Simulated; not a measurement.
**AlGeF (triplet): trial inputs and their diagnosis at a displaced geometry (v2)**

3 inputs are run for AlGeF (triplet) as typed; the log has to tell whether the result can be used and what must change.

Method: the settings change from run to run; program: unnamed code, Gaussian basis.

37 further runs of the same task are left out: 10 for a known fault of the program, 13 that didn't finish, 14 set aside as unsound or not needed. Runs told in other sessions of the task aren't counted.

### 1 The geometry

The geometry is a PBE0/def2-TZVP stationary point (not a proven minimum) with its atoms shifted at random (size 0.100 Å). No spin-orbit coupling is included. The filled d shell of Ge may be among the frozen orbitals whatever the setting's name suggests.

3 atoms, charge 0, spin multiplicity 3.

Atoms are counted from 1 here; the program's logs count them from 0.

Bond lengths: F1–Al2 1.668 Å, Al2–Ge3 2.406 Å. Angles: F1–Al2–Ge3 172.4°.

### 2 Try 1

Contents of in.yaml:

```yaml
crystal:
  periodic: [false, false, false]
  atoms:
    - {symbol: F, position_ang: [0.084376, 0.005225, -1.908102]}
    - {symbol: Al, position_ang: [-0.080498, 0.013599, -0.248309]}
    - {symbol: Ge, position_ang: [-0.003878, -0.018825, 2.156411]}
basis:
  gaussian: {orbitals: cc-pVDZ}
correlation: {method: fic_mrcisd_q, electrons: outside_noble_gas, active_space: {window: {electrons: 4, orbitals: 4}}}
scf: {lower_state_search: full}
magnetization: {spin_polarized: true, initial_magnetization: 2}
```

Run with:

```console
dft run in.yaml --threads 1 --pin off --events-out ev --progress --plain --max-ram 2393MiB
```

Standard output:

```text
Error: invalid value for `correlation.active_space`: it starts from restricted Hartree–Fock orbitals; set hamiltonian.xc: hf without magnetization.spin_polarized
```

Wall time 0.03 s (1 thread of Arm Neoverse N1, shared host).

**Diagnosis.** The run was refused. An active space is asked on unrestricted orbitals. Fix: drop spin_polarized: true.

### 3 Try 2

Contents of in.yaml:

```yaml
crystal:
  periodic: [false, false, false]
  atoms:
    - {symbol: F, position_ang: [0.084376, 0.005225, -1.908102]}
    - {symbol: Al, position_ang: [-0.080498, 0.013599, -0.248309]}
    - {symbol: Ge, position_ang: [-0.003878, -0.018825, 2.156411]}
basis:
  gaussian: {orbitals: STO-3G}
magnetization: {spin_polarized: false, initial_magnetization: 2}
hamiltonian: {xc: pbe0}
correlation: {method: fic_mrcisd_q, electrons: all, active_space: {window: {electrons: 4, orbitals: 4}}}
accuracy: high
```

The command is unchanged.

Standard output:

```text
Error: invalid value for `correlation.active_space`: it starts from restricted Hartree–Fock orbitals; set hamiltonian.xc: hf without magnetization.spin_polarized
```

Run time: 0.03 s. Hardware: 1 thread of Arm Neoverse N1, shared host.

**Diagnosis.** The run was refused. An active space is asked on a functional's orbitals. Fix: start from Hartree-Fock.

### 4 Try 3

Contents of in.yaml:

```yaml
crystal:
  periodic: [false, false, false]
  atoms:
    - {symbol: F, position_ang: [0.084376, 0.005225, -1.908102]}
    - {symbol: Al, position_ang: [-0.080498, 0.013599, -0.248309]}
    - {symbol: Ge, position_ang: [-0.003878, -0.018825, 2.156411]}
basis:
  gaussian: {orbitals: cc-pVDZ}
magnetization: {spin_polarized: false, initial_magnetization: 2}
correlation: {method: sc_nevpt2, electrons: outside_noble_gas}
```

Launched as before.

Standard output:

```text
Error: this correlation method needs an active space: name one as the reference
```

Wall time 0.03 s (1 thread of Arm Neoverse N1, shared host).

Diagnosis: The run was refused. This method needs an active space and has none. Fix: add an active_space block.

### 5 How the runs ended

| try | level | ended | cause | time |
| --- | --- | --- | --- | --- |
| 1 | MRCISD+Q(4,4)/cc-pVDZ | refused | an active space is asked on unrestricted orbitals | 0.03 s |
| 2 | MRCISD+Q(4,4)/STO-3G | refused | an active space is asked on a functional's orbitals | 0.03 s |
| 3 | 'sc_nevpt2'/cc-pVDZ | refused | this method needs an active space and has none | 0.03 s |

3 refused.
